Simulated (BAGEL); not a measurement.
**C2H9NSi (SMILES CN(C)[SiH3]): a chain of runs**

Wanted: a single-point energy (HF/def2-SVP), then the energy (NEVPT2(2,2)/def2-SVP) of C2H9NSi. 

The calculation is run with BAGEL 1.2.2.

1 further run of the same task is left out (set aside as unsound or not needed).

### 1 The structure to begin with

C2H9NSi has 13 atoms, charge 0, and is taken as a singlet. As SMILES, `CN(C)[SiH3]`. The Si4–H12 distance was set to 3.419 Å, away from the relaxed value. At this shape a bond of the SMILES string is far longer than usual.

Bond lengths: C1–N2 1.442 Å, N2–C3 1.442 Å, N2–Si4 1.717 Å, C1–H5 1.101 Å, C1–H6 1.097 Å, C1–H7 1.092 Å, C3–H8 1.097 Å, C3–H9 1.101 Å, C3–H10 1.092 Å, Si4–H11 1.497 Å, Si4–H13 1.487 Å. Some angles: C1–N2–C3 113.7°, C1–N2–Si4 120.9°, C3–N2–Si4 120.9°, N2–C1–H5 112.8°, N2–C1–H6 110.4°, N2–C1–H7 110.5°, N2–C3–H8 110.4°, N2–C3–H9 112.8°, N2–C3–H10 110.5°, N2–Si4–H11 115.3°.

### 2 The energy at HF/def2-SVP (density fitting with svp-jkfit) (run 1)

job.json

```json
{ "bagel" : [

{
  "title" : "molecule",
  "basis" : "svp",
  "df_basis" : "svp-jkfit",
  "angstrom" : true,
  "geometry" : [
    { "atom" : "C", "xyz" : [    1.064464,    1.274967,   -0.652029 ] },
    { "atom" : "N", "xyz" : [    1.853564,    0.324867,    0.092271 ] },
    { "atom" : "C", "xyz" : [    3.175164,    0.800267,    0.419071 ] },
    { "atom" : "Si", "xyz" : [    1.513464,   -1.356933,    0.017271 ] },
    { "atom" : "H", "xyz" : [    1.501764,    1.515967,   -1.633129 ] },
    { "atom" : "H", "xyz" : [    0.970364,    2.214967,   -0.094029 ] },
    { "atom" : "H", "xyz" : [    0.057164,    0.887167,   -0.820029 ] },
    { "atom" : "H", "xyz" : [    3.115264,    1.732567,    0.994371 ] },
    { "atom" : "H", "xyz" : [    3.787964,    1.001767,   -0.473029 ] },
    { "atom" : "H", "xyz" : [    3.704964,    0.066767,    1.031071 ] },
    { "atom" : "H", "xyz" : [    1.986564,   -2.051833,   -1.221729 ] },
    { "atom" : "H", "xyz" : [   -1.879700,   -1.752300,    0.167000 ] },
    { "atom" : "H", "xyz" : [    2.183464,   -2.011233,    1.172071 ] }
  ]
},
{ "title" : "hf" },
{ "title" : "print", "file" : "orbitals.molden", "orbitals" : true }

]}
```

The run is started by

```
$ BAGEL_NUM_THREADS=1 BAGEL job.json > job.out
```

Log:

```text
* using 1 threads per process

  ===============================================================
  ===============================================================

  *** Geometry ***

  { "atom" : "C", "xyz" : [      2.011545,      2.409338,     -1.232156 ] },
  { "atom" : "N", "xyz" : [      3.502728,      0.613910,      0.174367 ] },
  { "atom" : "C", "xyz" : [      6.000190,      1.512285,      0.791929 ] },
  { "atom" : "Si", "xyz" : [      2.860032,     -2.564232,      0.032637 ] },
  { "atom" : "H", "xyz" : [      2.837923,      2.864762,     -3.086167 ] },
  { "atom" : "H", "xyz" : [      1.833722,      4.185681,     -0.177689 ] },
  { "atom" : "H", "xyz" : [      0.108024,      1.676503,     -1.549630 ] },
  { "atom" : "H", "xyz" : [      5.886996,      3.274077,      1.879089 ] },
  { "atom" : "H", "xyz" : [      7.158215,      1.893065,     -0.893895 ] },
  { "atom" : "H", "xyz" : [      7.001367,      0.126171,      1.948442 ] },
  { "atom" : "H", "xyz" : [      3.754062,     -3.877402,     -2.308733 ] },
  { "atom" : "H", "xyz" : [     -3.552118,     -3.311367,      0.315584 ] },
  { "atom" : "H", "xyz" : [      4.126149,     -3.800680,      2.214893 ] },

  Number of auxiliary basis functions:      517

  Since a DF basis is specified, we compute 2- and 3-index integrals:
    o Being stored without compression. Storage requirement is 0.046 GB

  Number of basis functions:      105
  Number of electrons      :       42

    * METHOD: MOLECULE                             0.35

  *** RHF ***

  === Nuclear Repulsion ===
   176.3171473679

      * DIIS with orbital gradients will be used.

  === RHF iteration (svp) ===
      0       -423.78083916          0.01280105           0.12
      1       -423.92009408          0.00731104           0.12
      2       -423.95950928          0.00136233           0.12
      3       -423.96149159          0.00032483           0.11
      4       -423.96157668          0.00008235           0.12
      5       -423.96158410          0.00002183           0.12
      6       -423.96158480          0.00000738           0.11
      7       -423.96158491          0.00000220           0.12
      8       -423.96158492          0.00000059           0.12
      9       -423.96158493          0.00000018           0.11
     10       -423.96158493          0.00000007           0.12
     11       -423.96158493          0.00000003           0.12
     12       -423.96158493          0.00000001           0.12
     13       -423.96158493          0.00000001           0.12
    * SCF iteration converged.

    * Permanent dipole moment:
           (   -1.984209,    -0.743711,     0.219181) a.u.

    * METHOD: HF                                   1.90

    * METHOD: PRINT                                0.02

  ===============================================================
```

It took 2.4 s on 1 thread of Arm Neoverse V1, shared host; peak memory 0.16 GiB.

### 3 A single-point energy at NEVPT2(2,2)/def2-SVP (density fitting with svp-jkfit) (run 2)

nevpt2.json

```json
{ "bagel" : [

{
  "title" : "molecule",
  "basis" : "svp",
  "df_basis" : "svp-jkfit",
  "angstrom" : true,
  "geometry" : [
    { "atom" : "C", "xyz" : [       1.064464,       1.274967,      -0.652029 ] },
    { "atom" : "N", "xyz" : [       1.853564,       0.324867,       0.092271 ] },
    { "atom" : "C", "xyz" : [       3.175164,       0.800267,       0.419071 ] },
    { "atom" : "Si", "xyz" : [       1.513464,      -1.356933,       0.017271 ] },
    { "atom" : "H", "xyz" : [       1.501764,       1.515967,      -1.633129 ] },
    { "atom" : "H", "xyz" : [       0.970364,       2.214967,      -0.094029 ] },
    { "atom" : "H", "xyz" : [       0.057164,       0.887167,      -0.820029 ] },
    { "atom" : "H", "xyz" : [       3.115264,       1.732567,       0.994371 ] },
    { "atom" : "H", "xyz" : [       3.787964,       1.001767,      -0.473029 ] },
    { "atom" : "H", "xyz" : [       3.704964,       0.066767,       1.031071 ] },
    { "atom" : "H", "xyz" : [       1.986564,      -2.051833,      -1.221729 ] },
    { "atom" : "H", "xyz" : [      -1.879700,      -1.752300,       0.167000 ] },
    { "atom" : "H", "xyz" : [       2.183464,      -2.011233,       1.172071 ] }
  ]
},

{
  "title" : "hf"
},

{
  "title" : "nevpt2",
  "nstate" : 1,
  "nact" : 2,
  "nclosed" : 20,
  "active" : [21, 22],
  "maxiter" : 200,
  "natocc" : true,
  "ncore" : 8
},

{
  "title" : "print",
  "file" : "orbitals.molden",
  "orbitals" : true
}

]}
```

The run is started by

```
$ BAGEL_NUM_THREADS=1 BAGEL nevpt2.json > nevpt2.out
```

Log:

```text
* using 1 threads per process

  ===============================================================
  ===============================================================

  *** Geometry ***

  { "atom" : "C", "xyz" : [      2.011545,      2.409338,     -1.232156 ] },
  { "atom" : "N", "xyz" : [      3.502728,      0.613910,      0.174367 ] },
  { "atom" : "C", "xyz" : [      6.000190,      1.512285,      0.791929 ] },
  { "atom" : "Si", "xyz" : [      2.860032,     -2.564232,      0.032637 ] },
  { "atom" : "H", "xyz" : [      2.837923,      2.864762,     -3.086167 ] },
  { "atom" : "H", "xyz" : [      1.833722,      4.185681,     -0.177689 ] },
  { "atom" : "H", "xyz" : [      0.108024,      1.676503,     -1.549630 ] },
  { "atom" : "H", "xyz" : [      5.886996,      3.274077,      1.879089 ] },
  { "atom" : "H", "xyz" : [      7.158215,      1.893065,     -0.893895 ] },
  { "atom" : "H", "xyz" : [      7.001367,      0.126171,      1.948442 ] },
  { "atom" : "H", "xyz" : [      3.754062,     -3.877402,     -2.308733 ] },
  { "atom" : "H", "xyz" : [     -3.552118,     -3.311367,      0.315584 ] },
  { "atom" : "H", "xyz" : [      4.126149,     -3.800680,      2.214893 ] },

  Number of auxiliary basis functions:      517

  Since a DF basis is specified, we compute 2- and 3-index integrals:
    o Being stored without compression. Storage requirement is 0.046 GB

  Number of basis functions:      105
  Number of electrons      :       42

    * METHOD: MOLECULE                             0.34

  *** RHF ***

  === Nuclear Repulsion ===
   176.3171473679

      * DIIS with orbital gradients will be used.

  === RHF iteration (svp) ===
      0       -423.78083916          0.01280105           0.12
      1       -423.92009408          0.00731104           0.12
      2       -423.95950928          0.00136233           0.12
      3       -423.96149159          0.00032483           0.11
      4       -423.96157668          0.00008235           0.12
      5       -423.96158410          0.00002183           0.12
      6       -423.96158480          0.00000738           0.12
      7       -423.96158491          0.00000220           0.12
      8       -423.96158492          0.00000059           0.12
      9       -423.96158493          0.00000018           0.12
     10       -423.96158493          0.00000007           0.12
     11       -423.96158493          0.00000003           0.12
     12       -423.96158493          0.00000001           0.12
     13       -423.96158493          0.00000001           0.12
    * SCF iteration converged.

    * Permanent dipole moment:
           (   -1.984209,    -0.743711,     0.219181) a.u.

    * METHOD: HF                                   1.91

    * freezing 8 orbitals
  ---------------------------
      CASSCF calculation
  ---------------------------

    ==== Active orbitals : =====
         Orbital 21
         Orbital 22
    ============================

    * nstate   :      1
    * nclosed  :     20
    * nact     :      2
    * nvirt    :     83
  === CASSCF iteration (svp) ===

    * Using the second-order algorithm

      0  0      -424.02442585     5.44e-03      0.04

      1  0      -424.04946176     6.67e-04      0.63

      2  0      -424.04982021     1.95e-04      0.67

      3  0      -424.04984523     5.69e-05      0.63

      4  0      -424.04984733     1.65e-05      0.63

      5  0      -424.04984751     4.75e-06      0.62

      6  0      -424.04984752     1.37e-06      0.61

      7  0      -424.04984753     3.95e-07      0.63

      8  0      -424.04984753     1.14e-07      0.59

      9  0      -424.04984753     3.28e-08      0.56

     10  0      -424.04984753     9.45e-09      0.52

    * Second-order optimization converged. *

     guess   0:   closed 1.                   open ..

  === FCI iteration ===

      0  0      -423.94251605     8.48e-02      0.00
      1  0      -424.04283451     2.32e-02      0.00
      2  0 *    -424.04984753     1.50e-16      0.00

     * ci vector, state   0, <S^2> = 0.0000
       2.     0.8406636836
       .2    -0.5415575418

  === DF-NEVPT2 calculation ===

    * 3-index integral transformation done
    * assembly done

      NEVPT2 correlation energy:   -0.5436225858      0.36

          (+0)     -0.5165367868
          (+0)'    -0.0029081130
          (+1)     -0.0072450182
          (+1)'    -0.0000000000
          (+2)     -0.0000747705
          (-1)     -0.0164630027
          (-1)'     0.0000000000
          (-2)     -0.0003948947

      NEVPT2 total energy:       -424.5934701114

    * METHOD: NEVPT2                               6.99

    * METHOD: PRINT                                0.02

  ===============================================================
```

Wall time 9.6 s (1 thread of Arm Neoverse V1, shared host); peak memory 0.16 GiB.

### 4 Summary of results

| quantity | value |
| --- | --- |
| run 1, HF/def2-SVP: total energy | -423.96158 Eh |
| run 1, HF/def2-SVP: dipole moment | 5.41 D |
| run 1, HF/def2-SVP: HOMO energy | -7.40 eV |
| run 1, HF/def2-SVP: LUMO energy | -0.66 eV |
| run 1, HF/def2-SVP: HOMO–LUMO gap | 6.74 eV |
| run 2, NEVPT2(2,2)/def2-SVP: total energy | -424.59347 Eh |

One bond (run 1, HF/def2-SVP) is far stretched, which a spin-restricted single reference describes badly; a broken-symmetry solution may lie lower.
